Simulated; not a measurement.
# MoPt2: a trial structure relaxed, part 2 of 3

The task: take a trial cell of MoPt2 to zero force and stress.

DFT PBE, scalar-relativistic, plane waves, PAW. Earlier steps stand in the parts before.

## (4) Relaxation on the finer mesh

input.yaml reads:

```yaml
crystal:
  lattice:
    - [4.17708168, 0.0, 0.0]
    - [-2.08854084, 3.61745885, 0.0]
    - [0.0, 0.0, 3.65902988]
  atoms:
    - { symbol: Mo, position: [0.0, 0.0, 0.0], spin: 1.5 }
    - { symbol: Pt, position: [0.33333333, 0.66666667, 0.5], spin: 0.14 }
    - { symbol: Pt, position: [0.66666667, 0.33333333, 0.5], spin: 0.14 }
basis:
  ecutwfc: 420
kpoints:
  mp_grid: { grid: [12, 12, 12] }
hamiltonian:
  xc: pbe
scf:
  occupations: { method: gaussian, width: 0.1 }
output:
  forces: true
  stress: true
  eigenvalues: true
  populations: true
  write_density: true
  write_potential: true
  elf: true
  volumetric_format: npy
magnetization:
  spin_polarized: true
relax:
  adjacent_minimum: "off"
  f_tol: 0.01
  max_steps: 80
  cell: { stress_tol: 0.05 }
```

Command:

```bash
$ dft run input.yaml --threads 1 --pin off --max-ram 2560MiB --backend cpu --events-out ev --progress --plain --runs-dir out
```

Standard output:

```text
Warning: RAYON_NUM_THREADS=1 ignored (pool sized by the plan → 1); use --threads N
Engine: dft, aarch64-unknown-linux-gnu
Pseudopotentials: kind: paw
Pseudopotential: Mo, paw, valence charge 14, recommended cutoff 420 eV (normal), Mo.paw
Pseudopotential: Pt, paw, valence charge 18, recommended cutoff 420 eV (normal), Pt.paw
Functional definition: PBE
  parameter kappa = 0.804
  parameter beta = 0.06672455060314922
  exchange = pbe_x(kappa = kappa, mu = beta*pi^2/3)
  correlation = pbe_c(beta = beta)
Crystal: 3 atoms, lattice volume = 55.289 Å³
Basis set: ecut = 420 eV, 1051 PW (Γ), exchange–correlation on 60×60×50 points (8 copies of the dense FFT grid, shifted against one another)
Bands: 32, of which v1, the nominal top of the filled ones, is band 25 counted from 1 (24 counted from 0)
Symmetry: 24 space group operations
Space group: P6/mmm (ITA 191), of the structure as read, at distance tolerance 3.8e-5 Å
Magnetic group: BNS 191.233 (UNI 1463), of the structure as read, at distance tolerance 3.8e-5 Å
k-points: 133 of 1728
Non-local potential: Mo, projectors of the file, l = 0: 3, l = 1: 2, l = 2: 2, l = 3: 1
Non-local potential: Pt, projectors of the file, l = 0: 3, l = 1: 2, l = 2: 2, l = 3: 1
PAW form: soft (Blöchl's): semilocal exchange-correlation on the pseudo side does not see the compensation charge
PAW one-centre angular grid: Mo, 590 points (default); XC on 64 Gauss nodes
PAW one-centre angular grid: Pt, 590 points (default); XC on 64 Gauss nodes
Initial density: superposition of atomic densities (chi_scale 0.1, normalization cell)
Starting moments: Σ|m| = 1.78 μB on 3 of 3 sites
Initial wavefunctions: pseudopotential atomic-orbital guess
Functional: x = pbe(κ = 0.804, μ = 0.2195149727645171), c = pbe(β = 0.06672455060314922)
SCF iter   1: F=—  HF=-30000.311230 eV  |F-HF|=—  |Δ(HF+E_count)|=         —  Δρ=4.21e-2 (↑4.21e-2 ↓4.10e-2)  dr2=3.92e0  dr2_m=3.44e-2  M=1.578 μB ∫|m|=1.578 μB  β_m=0.30  ethr=3.10e-3  ⟨swp⟩=4.8  Hψ=28832  notcnv=0
Mixer restart at iter 1: flushing history
preconditioner: auto → Kerker (q_TF=auto, 2.683 Å⁻¹)  [metal: Δε(μ)=0.006 eV  Ē_g=7.141 eV  σ=0.100 eV  W_gap=0.04  n_scr=20 (ndim 8)  ℏωp=25.5 eV  f_vac=0.000  D(μ)=4.16/eV (n_scr^D=46)]
spin=Collinear: Kerker preconditioning applied to the charge; magnetization (m = ρ↑ − ρ↓) channel mixes plain (no charge-response kernel on spin).
SCF iter   2: F=—  HF=-30000.048650 eV  |F-HF|=—  |Δ(HF+E_count)|=   2.63e-1  Δρ=3.01e-2 (↑3.01e-2 ↓3.00e-2)  dr2=2.06e0  dr2_m=2.09e-2  M=1.566 μB ∫|m|=1.566 μB  β_m=0.65  ethr=3.10e-3  ⟨swp⟩=2.0  Hψ=11962  notcnv=0  defer=381
SCF iter   3: F=—  HF=-29999.786880 eV  |F-HF|=—  |Δ(HF+E_count)|=   2.62e-1  Δρ=5.84e-3 (↑5.84e-3 ↓5.19e-3)  dr2=3.27e-2  dr2_m=2.81e-3  M=1.541 μB ∫|m|=1.548 μB  β_m=0.82  ethr=3.10e-3  ⟨swp⟩=2.0  Hψ=14244  notcnv=0  defer=386
SCF iter   4: F=—  HF=-29999.802528 eV  |F-HF|=—  |Δ(HF+E_count)|=         —  Δρ=4.31e-3 (↑4.31e-3 ↓2.22e-3)  dr2=1.98e-2  dr2_m=3.57e-3  M=1.641 μB ∫|m|=1.650 μB  β_m=0.82  ethr=6.54e-5  ⟨swp⟩=2.6  Hψ=16465  notcnv=0  defer=367
Mixer restart at iter 4: flushing history
SCF iter   5: F=—  HF=-29999.804606 eV  |F-HF|=—  |Δ(HF+E_count)|=   2.08e-3  Δρ=1.63e-3 (↑1.63e-3 ↓8.92e-4)  dr2=2.35e-3  dr2_m=5.55e-4  M=1.667 μB ∫|m|=1.678 μB  β_m=0.91  ethr=3.97e-5  ⟨swp⟩=2.1  Hψ=11615  notcnv=0  defer=374
SCF iter   6: F=—  HF=-29999.804091 eV  |F-HF|=—  |Δ(HF+E_count)|=   5.15e-4  Δρ=4.61e-4 (↑3.89e-4 ↓4.61e-4)  dr2=5.24e-4  dr2_m=1.07e-5  M=1.680 μB ∫|m|=1.691 μB  β_m=0.96  ethr=4.70e-6  ⟨swp⟩=2.3  Hψ=12316  notcnv=0  defer=374
SCF iter   7: F=—  HF=-29999.804484 eV  |F-HF|=—  |Δ(HF+E_count)|=   3.94e-4  Δρ=2.11e-4 (↑1.26e-4 ↓2.11e-4)  dr2=6.93e-5  dr2_m=6.48e-6  M=1.682 μB ∫|m|=1.694 μB  β_m=0.98  ethr=1.05e-6  ⟨swp⟩=2.1  Hψ=12929  notcnv=0  defer=374
SCF iter   8: F=—  HF=-29999.804422 eV  |F-HF|=—  |Δ(HF+E_count)|=   6.26e-5  Δρ=9.15e-5 (↑9.15e-5 ↓4.51e-5)  dr2=1.25e-5  dr2_m=1.08e-6  M=1.687 μB ∫|m|=1.698 μB  β_m=0.98  ethr=1.39e-7  ⟨swp⟩=2.0  Hψ=11992  notcnv=0  defer=374
SCF iter   9: F=—  HF=-29999.804424 eV  |F-HF|=—  |Δ(HF+E_count)|=   2.05e-6  Δρ=2.82e-5 (↑2.82e-5 ↓1.52e-5)  dr2=1.45e-6  dr2_m=9.66e-8  M=1.687 μB ∫|m|=1.699 μB  β_m=0.99  ethr=2.49e-8  ⟨swp⟩=2.2  Hψ=11484  notcnv=0  defer=374
SCF iter  10: F=—  HF=-29999.804424 eV  |F-HF|=—  |Δ(HF+E_count)|=   5.12e-8  Δρ=2.10e-6 (↑2.10e-6 ↓2.01e-6)  dr2=1.59e-8  dr2_m=2.78e-10  M=1.687 μB ∫|m|=1.699 μB  β_m=1.00  ethr=2.90e-9  ⟨swp⟩=2.1  Hψ=11305  notcnv=0  defer=374
SCF iter  11: F=-29999.804424 eV  HF=-29999.804424 eV  |F-HF|=1.15e-9  |Δ(HF+E_count)|=   1.31e-9  Δρ=8.34e-7 (↑8.34e-7 ↓7.00e-7)  dr2=1.79e-9  dr2_m=1.32e-11  M=1.687 μB ∫|m|=1.699 μB  ethr=3.17e-11  ⟨swp⟩=9.1  Hψ=46506  notcnv=0
SCF 1 converged in 11 iterations: F = -29999.804424 eV  dr2 = 1.79e-9
relax step   1: F+E_penalty+E_count = -29999.80442376 eV  Δ(F+E_penalty+E_count) = +0.000e0 eV  max|allowed force component| = 7.401e-17 eV/Å  Δτ_max = 0.0000 Å  P = -1.263 GPa  Ω = 55.289 Å³  (11 SCF iters, dr2 threshold 1.00e-7 eV, accepted)
[... from here on, the SCF cycles and remarks between the steps are left out ...]
relax step   2: F+E_penalty+E_count = -30000.31035823 eV  Δ(F+E_penalty+E_count) = -5.059e-1 eV  max|allowed force component| = 1.604e-16 eV/Å  Δτ_max = 0.0000 Å  P = -6.270 GPa  Ω = 54.202 Å³  energy of the carried Pulay correction = +9.038e-5 eV  (68 SCF iters, dr2 threshold 3.00e-7 eV, accepted)
relax step   3: F+E_penalty+E_count = -30000.89529006 eV  Δ(F+E_penalty+E_count) = -5.849e-1 eV  max|allowed force component| = 3.701e-17 eV/Å  Δτ_max = 0.0000 Å  P = -5.439 GPa  Ω = 52.239 Å³  energy of the carried Pulay correction = +6.148e-4 eV  (10 SCF iters, dr2 threshold 3.00e-7 eV, accepted)
relax step   4: F+E_penalty+E_count = -30001.49224396 eV  Δ(F+E_penalty+E_count) = -5.970e-1 eV  max|allowed force component| = 7.401e-17 eV/Å  Δτ_max = 0.0000 Å  P = -4.457 GPa  Ω = 50.374 Å³  energy of the carried Pulay correction = +1.129e-3 eV  (8 SCF iters, dr2 threshold 3.00e-7 eV, accepted)
relax step   5: F+E_penalty+E_count = -30002.10094490 eV  Δ(F+E_penalty+E_count) = -6.087e-1 eV  max|allowed force component| = 1.850e-17 eV/Å  Δτ_max = 0.0000 Å  P = -2.990 GPa  Ω = 48.577 Å³  energy of the carried Pulay correction = +1.639e-3 eV  (9 SCF iters, dr2 threshold 3.00e-7 eV, accepted)
relax step   6: F+E_penalty+E_count = -30002.56585151 eV  Δ(F+E_penalty+E_count) = -4.649e-1 eV  max|allowed force component| = 6.014e-17 eV/Å  Δτ_max = 0.0000 Å  P = +1.171 GPa  Ω = 46.849 Å³  energy of the carried Pulay correction = +2.138e-3 eV  (9 SCF iters, dr2 threshold 3.00e-7 eV, accepted)
relax step   7: F+E_penalty+E_count = -30002.49037623 eV  Δ(F+E_penalty+E_count) = +7.548e-2 eV  max|allowed force component| = 9.252e-17 eV/Å  Δτ_max = 0.0000 Å  P = -10.689 GPa  Ω = 49.119 Å³  energy of the carried Pulay correction = +6.928e-4 eV  (8 SCF iters, dr2 threshold 3.00e-7 eV, rejected (line search))
relax step   8: F+E_penalty+E_count = -30002.62781739 eV  Δ(F+E_penalty+E_count) = -6.197e-2 eV  max|allowed force component| = 7.401e-17 eV/Å  Δτ_max = 0.0000 Å  P = +3.765 GPa  Ω = 46.260 Å³  energy of the carried Pulay correction = +2.277e-3 eV  (11 SCF iters, accepted)
relax step   9: F+E_penalty+E_count = -30002.63520100 eV  Δ(F+E_penalty+E_count) = -7.384e-3 eV  max|allowed force component| = 1.573e-16 eV/Å  Δτ_max = 0.0000 Å  P = +0.076 GPa  Ω = 46.879 Å³  energy of the carried Pulay correction = +1.957e-3 eV  (8 SCF iters, dr2 threshold 3.00e-7 eV, accepted)
relax step  10: F+E_penalty+E_count = -30002.63524004 eV  Δ(F+E_penalty+E_count) = -3.904e-5 eV  max|allowed force component| = 5.551e-17 eV/Å  Δτ_max = 0.0000 Å  P = +0.009 GPa  Ω = 46.889 Å³  energy of the carried Pulay correction = +1.948e-3 eV  (6 SCF iters, dr2 threshold 1.42e-7 eV, accepted)
relax step  11: F+E_penalty+E_count = -30002.63497074 eV  Δ(F+E_penalty+E_count) = +2.693e-4 eV  max|allowed force component| = 8.327e-17 eV/Å  Δτ_max = 0.0000 Å  P = +0.027 GPa  Ω = 46.889 Å³  stress off target by 5.23e-2 GPa  SCF on the basis re-selected at this cell (its energy is not comparable with the rows above)  (11 SCF iters)
relax step  12: F+E_penalty+E_count = -30002.63497034 eV  Δ(F+E_penalty+E_count) = +4.066e-7 eV  max|allowed force component| = 9.252e-17 eV/Å  Δτ_max = 0.0000 Å  P = +0.001 GPa  Ω = 46.894 Å³  energy of the carried Pulay correction = -2.015e-6 eV  (5 SCF iters, dr2 threshold 6.83e-9 eV, accepted)
relax step  13: F+E_penalty+E_count = -30002.63497285 eV  Δ(F+E_penalty+E_count) = -2.510e-6 eV  max|allowed force component| = 9.252e-17 eV/Å  Δτ_max = 0.0000 Å  P = +0.001 GPa  Ω = 46.894 Å³  stress off target by 7.34e-4 GPa  SCF on the basis re-selected at this cell (its energy is not comparable with the rows above)  (5 SCF iters)
basis re-selected at this cell: Δ(F+E_penalty+E_count) = -2.510e-6 eV, ΔP = -0.000 GPa vs the last step (what re-selecting the basis moved, of the pressure what is left beyond the Pulay correction that the steps carried, after the strain that the cell walked since its last selection, with what the two solves' SCF thresholds leave and, on support functions, any second-order correction that the steps lacked; it is no measure of the basis error at this ecutwfc). This SCF's stress stands 7.34e-4 GPa from its target on what of the cell is left free (relax.cell.stress_tol is 5.00e-2 GPa) and its largest allowed force component is 9.25e-17 eV/Å (relax.f_tol is 1.00e-2 eV/Å): within both
SCF converged after 5 iterations
Magnetization: 0.0000 μB (25.0000 up, 25.0000 down)
Absolute magnetization: 0.0000 μB (∫|ρ↑−ρ↓|, with the PAW one-centre terms)
Spin contamination: 0.0000 ħ² per cell (⟨S²⟩ above its minimum at these occupations)
Per-site moments (μB) at R_I (Å): [(4.4827918132081265e-8, 1.1101814975204494), (2.533013609880742e-8, 1.0682427389657143), (2.5330136098807425e-8, 1.0682427389657143)]
Free energy (F): -30002.634973 eV
Harris-Foulkes:  -30002.634973 eV  (|F-HF|=2.55e-11)
Internal energy: -30002.621304 eV  (E = F + TS)
E sigma→0 (E₀):  -30002.628139 eV
Entropy (-TS):   -0.013668 eV (-4.556 meV/atom)
Fermi energy:    21.911464 eV
--- Per-component energies (eV) ---
  E_band       = -354.920880
  E_kinetic    = 1714.433114
  E_local      = -3919.701470  (includes V_loc(G=0)·N_el)
  E_nonlocal   = 539.123908
  E_hartree    = 1433.540707
  E_xc         = -707.753923
  E_vxc        = -835.639376  (∫ρ·V_xc dr)
  E_paw        = -22108.343492  (= ΣΔE_a)
  E_vpaw       = -720.218860  (= ΣTr[D̂ρ^β])
  E_aug_tail   = 0.000444  (compensation charges beyond the density's cutoff)
  E_ewald      = -6953.920592
  E_smearing   = -0.013668  (= −TS)
  E_closure    = 0.000000  (closes the sum)
  Σ components = -30002.634973   (vs F -30002.634973, Δ=0.00e0)
--- Forces (eV/Å), atoms counted from 1 ---
  atom   1  Mo    -0.00000000     0.00000000     0.00000000
  atom   2  Pt    -0.00000000    -0.00000000     0.00000000
  atom   3  Pt     0.00000000     0.00000000    -0.00000000
  max |Σ_I F_I| component: 9.25e-18 eV/Å
--- Stress (GPa, compression-positive) ---
        0.000734      -0.000000      -0.000000
       -0.000000       0.000734       0.000000
       -0.000000       0.000000       0.000378
  P = ⅓ Tr σ = 0.0006 GPa (0.006 kbar)
--- Band table (eV; the first three rows and the last of 266) ---
  k-point 0 ↑: bands = ["-76.6214", "-76.5775", "-39.4278", "-31.0086", "-31.0086", "-30.6641", "-30.6641", "-30.6545", "-30.5878", "-13.4782", "-13.4782", "-12.8550", "12.7338", "15.7420", "16.9587", "17.8701", "17.8701", "17.8851", "17.8851", "19.4103", "19.7094", "19.7094", "20.1553", "20.1553", "20.7649", "20.7649", "24.2272", "24.2272", "27.6455", "30.1076", "30.1076", "30.4547"]
[... 3 lines left out ...]
--- Relaxed structure (11 steps of the walk, 10 accepted, 2 SCFs on fresh bases) ---
  F+E_penalty+E_count = -30002.63497285 eV   max|allowed force component| = 9.252e-17 eV/Å   (the final SCF, on the basis selected at the relaxed cell)
  cell:  # Å, volume = 46.8936 Å³
    - [4.485456239285225, -1.0481065289457488e-33, -7.214981519055761e-34]
    - [-2.2427281196426123, 3.884519050784416, -6.146042560803869e-34]
    - [-1.3719376075697446e-33, -1.2332023438829164e-33, 2.691349084898059]
  atoms:
    - { symbol: Mo, position: [-1.209919137642403e-34, -7.421955194963302e-37, 7.321837546752745e-36] }
    - { symbol: Pt, position: [0.33333333333333326, 0.6666666666666665, 0.5] }
    - { symbol: Pt, position: [0.6666666666666665, 0.33333333333333326, 0.5] }
--- Löwdin populations: 3 sites ---
  site symbol       q [e]    m [muB]
     0     Mo     14.0514     0.0000
     1     Pt     17.7614     0.0000
     2     Pt     17.7614     0.0000
  spilling = 0.008517 (of n_electrons = 50.000000)
```

Run time: 15 min. Hardware: 1 thread of Arm Neoverse V2, shared host; peak memory 1.3 GiB.

Step by step:

```
step  E - E(step 1) (eV/cell)  largest force component (eV/Å)  pressure (GPa)  volume (Å³)
   1                   0.0000                          0.0000           -1.26        55.29
   2                  -0.5059                          0.0000           -6.27        54.20
   3                  -1.0909                          0.0000           -5.44        52.24
   4                  -1.6878                          0.0000           -4.46        50.37
   5                  -2.2965                          0.0000           -2.99        48.58
   6                  -2.7614                          0.0000            1.17        46.85
   7                  -2.6860                          0.0000          -10.69        49.12
   8                  -2.8234                          0.0000            3.76        46.26
   9                  -2.8308                          0.0000            0.08        46.88
  10                  -2.8308                          0.0000            0.01        46.89
  11                  -2.8305                          0.0000            0.03        46.89
  12                  -2.8305                          0.0000            0.00        46.89
  13                  -2.8305                          0.0000            0.00        46.89
```

Step 1 is the start. Steps 11, 13 each repeat the geometry before them on a plane-wave basis chosen anew, so the energy can jump there without any move. Step 7 was tried and not accepted.

|  | before | after | change |
| --- | --- | --- | --- |
| a (Å) | 4.177 | 4.485 | +7.4 % |
| b (Å) | 4.177 | 4.485 | +7.4 % |
| c (Å) | 3.659 | 2.691 | -26.4 % |
| volume (Å³/atom) | 18.43 | 15.63 | -15.2 % |
| shortest distance (Å) | 2.412 | 2.590 | +7.4 % |
| space group (0.01 Å) | P6/mmm | P6/mmm | same |

Forces and stress were held to the start's 24 operations: a distortion of lower symmetry was not tested.

Per atom:

| atom | Löwdin electrons |
| --- | --- |
| Mo1 | 14.05 |
| Pt2 | 17.76 |
| Pt3 | 17.76 |

The Löwdin counts miss 0.43 of the 50 electrons, which the atomic orbitals do not span, so they are no charges.

Density in a lattice plane of the grid's cell (edges 4.49 and 4.49 Å, at 0.500 of the third edge), which holds Pt.

Ten even steps from ' ' (0.25 e/Å³) to '@' (11.69 e/Å³):
```
                                                
                                                
                ..::::::....                    
            ..::==++++==::..                    
          ..--++##%%##++--..                    
        ..--**%%@@@@%%++--..                    
        ::++%%@@@@@@**==..                      
      ..--++##%%%%**==::                        
      ..--==****++--::            ........      
      ..::------::..          ..::------::..    
        ........            ::--++****==--..    
                          ::==**%%%%##++--..    
                        ..==**@@@@@@%%++::      
                      ..--++%%@@@@%%**--..      
                      ..--++##%%##++--..        
                      ..::==++++==::..          
                      ....::::::..              
                                                
                                                
                                                
```
Columns run along the first of these edges and rows up along the second, over one cell in 24 and 20 even steps from the bottom left corner. Atoms in the plane (fractional): Pt at (0.33, 0.67), Pt at (0.67, 0.33).

ELF in the same plane.

Ten even steps from ' ' (0.27) to '@' (0.68):
```
....  ........                  ........    ....
    ........      ..::::..      ........      ..
  ........    ..--++++++==::    ..........      
........  ..--++##%%%%%%**--..  ................
......  ..--**%%@@@@@@@@**--..    ..............
..      --##@@@@@@@@@@%%**::      ..............
      ::++%%@@@@@@@@@@##==..                    
      --##@@@@@@@@@@%%++::                      
..  ..==**%%@@@@%%##==::..      ..::----::..    
..  ..::++******++--..........--++******++::..  
..    ..::----::..      ..::==##%%@@@@%%**==..  
                        ::++%%@@@@@@@@@@##--    
                      ..==##@@@@@@@@@@%%++::    
................      ::**%%@@@@@@@@@@##--      
................    ..--**@@@@@@@@%%**--..  ....
..................  ..--**%%%%%%##++--..  ......
        ..........    ::==++++++--..    ........
  ..      ........      ..::::..      ........  
......    ........                  ........  ..
......  ..........    ......    ..........  ....
```
Columns run along the first of these edges and rows up along the second, over one cell in 24 and 20 even steps from the bottom left corner. Atoms in the plane (fractional): Pt at (0.33, 0.67), Pt at (0.67, 0.33).

Both are smooth fields of the valence electrons: close to the nuclei they are not physical.

## (5) Changed: dispersion d4, eigensolver.kind davidson

input.yaml reads:

```yaml
crystal:
  lattice:
    - [4.4854562393, 0.0, 0.0]
    - [-2.2427281196, 3.8845190508, 0.0]
    - [0.0, 0.0, 2.6913490849]
  atoms:
    - { symbol: Mo, position: [0.0, 0.0, 0.0], spin: 1.5 }
    - { symbol: Pt, position: [0.3333333333, 0.6666666667, 0.5], spin: 0.14 }
    - { symbol: Pt, position: [0.6666666667, 0.3333333333, 0.5], spin: 0.14 }
basis:
  ecutwfc: 420
kpoints:
  mp_grid: { grid: [12, 12, 12] }
hamiltonian:
  xc: pbe
  dispersion: d4
scf:
  occupations: { method: gaussian, width: 0.1 }
  eigensolver: { kind: davidson }
output:
  forces: true
  eigenvalues: true
  stress: true
magnetization:
  spin_polarized: true
```

Command:

```bash
$ dft run input.yaml --threads 1 --pin off --max-ram 2560MiB --backend cpu --events-out ev --progress --plain --runs-dir out
```

Standard output (excerpt; [...] marks lines left out):

```text
Warning: RAYON_NUM_THREADS=1 ignored (pool sized by the plan → 1); use --threads N
[...]
[... 4 set-up lines as earlier in the session ...]
[...]
Crystal: 3 atoms, lattice volume = 46.894 Å³
Basis set: ecut = 420 eV, 927 PW (Γ), exchange–correlation on 60×60×36 points (8 copies of the dense FFT grid, shifted against one another)
[...]
WARN: the starting moments were not kept: the SCF closed with an absolute magnetisation of 5.5e-6 μB, where they sum to 1.78 μB in size (3 sites). That is at most 0.1 of that sum. Measured as dr2_m measures the in/out step, that magnetisation stands 4.5e-12 eV from none, at or under the [...]
Free energy (F): -30004.761023 eV
[...]
E sigma→0 (E₀):  -30004.754188 eV
Entropy (-TS):   -0.013668 eV (-4.556 meV/atom)
Fermi energy:    21.911465 eV
[...]
--- Forces (eV/Å), atoms counted from 1 ---
  atom   1  Mo     0.00000000     0.00000000     0.00000000
  atom   2  Pt    -0.00000000    -0.00000000     0.00000000
  atom   3  Pt     0.00000000     0.00000000     0.00000000
[...]
--- Stress (GPa, compression-positive) ---
       -6.830332       0.000000       0.000000
       -0.000000      -6.830332       0.000000
        0.000000       0.000000      -6.691311
  P = ⅓ Tr σ = -6.7840 GPa (-67.840 kbar)
--- Band table (eV; the first three rows and the last of 266) ---
[...]
```

Wall time 38 s (1 thread of Arm Neoverse V2, shared host); peak memory 0.48 GiB.

| run | ending | energy change | pressure (GPa) | gap (eV) | force (eV/Å) | cycles | time |
| --- | --- | --- | --- | --- | --- | --- | --- |
| step 4 | converged | 0 | 0.0 | 0.00 | 0.00 | - | 15 min |
| variant | converged | -708.7 meV/atom (offset of the dispersion model) | -6.8 | 0.00 | 0.00 | 11 | 38 s |

Changing the dispersion term and solver moves the energy by -708.7 meV/atom, and the pressure goes from 0.0 to -6.8 GPa. The dispersion term adds attraction between atoms and pulls the pressure down.

(Part 2 of 3 ends here.)
